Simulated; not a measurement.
# RbLi (SMILES [Li][Rb]) at CCSDT(Q)/STO-3G

What is the vertical ionisation energy of RbLi at CCSDT(Q)/STO-3G? 

The results are computed with an electronic-structure code.

## 1. The molecule

RbLi: 2 atoms, total charge 0, spin state singlet. As SMILES, `[Li][Rb]`. The shape is that of a PBE0-D4/def2-TZVP optimisation.

Bond lengths: Li1–Rb2 3.553 Å.

## 2. A single-point energy at CCSDT(Q)/STO-3G

Contents of run.yaml:

```yaml
crystal:
  periodic: [false, false, false]
  atoms:
    - {symbol: Li, position_ang: [-0.000000, 0.000000, -0.201360]}
    - {symbol: Rb, position_ang: [0.000000, -0.000000, 3.351730]}
basis:
  gaussian:
    orbitals: STO-3G
magnetization:
  spin_polarized: false
correlation:
  method: ccsdt_q
  frozen_orbitals: {Li: 0, Rb: 14}
accuracy: high
scf:
  omitted_lower_state_checks: [cluster_reference, increment]
```

On the command line:

```console
dft run run.yaml --threads 1 --pin off --max-ram 3480MiB --events-out events.jsonl --progress --plain --runs-dir runs
```

Output:

```text
Warning: RAYON_NUM_THREADS=1 ignored (pool sized by the plan → 1); use --threads N
Functional definition: HF
  name "HF"
  exchange = exact_x
  correlation = 0
these checks for a lower state are left out or cut short: cluster_reference, increment
367 factors; integrals over basis functions are off by at most 4.5e-9 eV
mean field evaluation 1: about -79321.4339 eV, gradient 7.6e0 eV
mean field evaluation 2: about -79321.4493 eV, gradient 7.6e0 eV
mean field evaluation 4: about -79321.8784 eV, gradient 5.9e-1 eV
mean field evaluation 8: about -79321.8807 eV, gradient 4.7e-4 eV
mean field evaluation 16: about -79314.4524 eV, gradient 7.0e0 eV
mean field -79321.88069701 eV, -2915.0253493134 hartree, gradient 2.6e-8 eV, S^2 0.000000; 1 other end points of the search recorded, 0 dependent functions left out; unrestricted orbitals would lower it
14 core orbitals not correlated: weight in the atoms' cores, before any rotation towards them, 1.000 or more for the frozen orbitals, at most 0.000 for the correlated occupied ones
reference -79321.88069701 eV, -2915.0253493134 hartree; 6, 6 occupied and 7, 7 virtual orbitals, 367 factors
second order -0.89750370 eV of doubles, -0.00000000 eV of singles
cycle   1  -1.16177436 eV  change   -2.6e-1 eV  update   8.6e-2
cycle   2  -1.40743421 eV  change   -2.5e-1 eV  update   5.0e-2
cycle   3  -1.41571279 eV  change   -8.3e-3 eV  update   1.5e-2
cycle   4  -1.42218583 eV  change   -6.5e-3 eV  update   5.4e-3
cycle   5  -1.42567683 eV  change   -3.5e-3 eV  update   1.6e-3
cycle   6  -1.42449211 eV  change    1.2e-3 eV  update   6.5e-4
cycle   7  -1.42485105 eV  change   -3.6e-4 eV  update   2.1e-4
cycle   8  -1.42482605 eV  change    2.5e-5 eV  update   5.2e-5
cycle   9  -1.42478465 eV  change    4.1e-5 eV  update   1.3e-5
cycle  10  -1.42479219 eV  change   -7.5e-6 eV  update   4.2e-6
cycle  11  -1.42479189 eV  change    3.0e-7 eV  update   1.3e-6
cycle  12  -1.42479173 eV  change    1.6e-7 eV  update   4.2e-7
cycle  13  -1.42479166 eV  change    6.7e-8 eV  update   1.4e-7
cycle  14  -1.42479150 eV  change    1.6e-7 eV  update   6.3e-8
cycle  15  -1.42479158 eV  change   -8.6e-8 eV  update   5.6e-8
cycle  16  -1.42479160 eV  change   -2.0e-8 eV  update   3.6e-8
cycle  17  -1.42479217 eV  change   -5.7e-7 eV  update   2.4e-7
cycle  18  -1.42479247 eV  change   -2.9e-7 eV  update   1.3e-7
cycle  19  -1.42479257 eV  change   -1.0e-7 eV  update   6.7e-8
cycle  20  -1.42479272 eV  change   -1.5e-7 eV  update   3.7e-8
cycle  21  -1.42479271 eV  change    1.2e-8 eV  update   1.8e-8
cycle  22  -1.42479270 eV  change    1.0e-8 eV  update   1.7e-8
cycle  23  -1.42479269 eV  change    4.9e-9 eV  update   1.6e-8
cycle  24  -1.42479269 eV  change    1.1e-9 eV  update   1.5e-8
cycle  25  -1.42479270 eV  change   -9.9e-9 eV  update   1.5e-8
cycle  26  -1.42479270 eV  change   -1.5e-9 eV  update   1.4e-9
cycle  27  -1.42479270 eV  change   1.5e-10 eV  update  4.3e-10
perturbative correction 0.00086194 eV, 0.0000316758 hartree
Total energy: -79323.30462777 eV, -2915.0776778036 hartree
Checks for a lower state left out: cluster_reference, increment
```

It took 0.95 s on 1 thread of Arm Neoverse V1, shared host.

## 3. The doublet cation

Contents of run.yaml:

```yaml
crystal:
  periodic: [false, false, false]
  atoms:
    - symbol: Li
      position_ang: [-0.000000, 0.000000, -0.201360]
    - symbol: Rb
      position_ang: [0.000000, -0.000000, 3.351730]
basis:
  gaussian:
    orbitals: STO-3G
total_charge: 1
magnetization:
  spin_polarized: true
  initial_magnetization: 1
correlation:
  method: ccsdt_q
  frozen_orbitals: {Li: 0, Rb: 14}
accuracy: high
scf:
  omitted_lower_state_checks: [cluster_reference, increment]
```

On the command line:

```console
dft run run.yaml --threads 1 --pin off --max-ram 3480MiB --events-out events.jsonl --progress --plain --runs-dir runs
```

Output:

```text
Warning: RAYON_NUM_THREADS=1 ignored (pool sized by the plan → 1); use --threads N
[... 4 set-up lines as earlier in the session ...]
these checks for a lower state are left out or cut short: cluster_reference, increment
366 factors; integrals over basis functions are off by at most 4.5e-9 eV
mean field evaluation 1: about -79320.2097 eV, gradient 2.7e0 eV
mean field evaluation 2: about -79320.2264 eV, gradient 2.7e0 eV
mean field evaluation 4: about -79320.4025 eV, gradient 5.8e-1 eV
mean field evaluation 8: about -79320.4292 eV, gradient 9.1e-3 eV
mean field -79320.42924234 eV, -2914.9720093379 hartree, gradient 1.3e-8 eV, S^2 0.750038; 0 other end points of the search recorded, 0 dependent functions left out
14 core orbitals not correlated: weight in the atoms' cores, before any rotation towards them, 1.000 or more for the frozen orbitals, at most 0.000 for the correlated occupied ones
reference -79320.42924234 eV, -2914.9720093379 hartree; 6, 5 occupied and 7, 8 virtual orbitals, 366 factors
second order -0.45266348 eV of doubles, -0.00000000 eV of singles
cycle   1  -0.51390072 eV  change   -6.1e-2 eV  update   1.7e-2
cycle   2  -0.53645547 eV  change   -2.3e-2 eV  update   4.4e-3
cycle   3  -0.53790733 eV  change   -1.5e-3 eV  update   7.7e-4
cycle   4  -0.53786185 eV  change    4.5e-5 eV  update   2.0e-4
cycle   5  -0.53780994 eV  change    5.2e-5 eV  update   6.3e-5
cycle   6  -0.53780479 eV  change    5.1e-6 eV  update   3.1e-5
cycle   7  -0.53781398 eV  change   -9.2e-6 eV  update   1.2e-5
cycle   8  -0.53781470 eV  change   -7.2e-7 eV  update   3.3e-6
cycle   9  -0.53781362 eV  change    1.1e-6 eV  update   8.0e-7
cycle  10  -0.53781354 eV  change    7.7e-8 eV  update   2.5e-7
cycle  11  -0.53781360 eV  change   -6.1e-8 eV  update   8.4e-8
cycle  12  -0.53781358 eV  change    1.7e-8 eV  update   2.3e-8
cycle  13  -0.53781358 eV  change    2.9e-9 eV  update   4.8e-9
cycle  14  -0.53781359 eV  change   -7.5e-9 eV  update   8.0e-9
cycle  15  -0.53781359 eV  change   -3.0e-9 eV  update   2.1e-9
cycle  16  -0.53781359 eV  change   9.8e-12 eV  update  4.3e-10
perturbative correction 0.00053310 eV, 0.0000195912 hartree
Total energy: -79320.96652283 eV, -2914.9917540317 hartree
Checks for a lower state left out: cluster_reference, increment
```

Wall time 3.6 s (1 thread of Arm Neoverse V1, shared host); peak memory 0.13 GiB.

## 4. What came out

Level: CCSDT(Q)/STO-3G, 14 core orbitals frozen.

| quantity | value |
| --- | --- |
| singlet RbLi: total energy | -2915.07768 Eh |
| singlet RbLi: correlation energy (14 core orbitals frozen) | -52.3 mEh |
| singlet RbLi: T1 diagnostic | 0.021 |
| doublet cation: total energy | -2914.99175 Eh |
| doublet cation: correlation energy (14 core orbitals frozen) | -19.7 mEh |
| doublet cation: ⟨S²⟩ of the reference determinant | 0.750 |
| doublet cation: T1 diagnostic | 0.003 |
| vertical ionisation energy (to the doublet cation), in doubt | 2.338 eV |

Removing an electron at fixed nuclei costs 2.34 eV (54 kcal/mol). In a minimal basis such a difference can be off by several eV, whatever the method. The T1 diagnostic (singlet RbLi) of 0.021 is above the customary mark for such species, so a single reference may not serve. The restricted solution (singlet RbLi) is unstable to spin breaking: an unrestricted one lies lower. Relativity is left out (singlet RbLi) although the molecule holds a heavy atom.
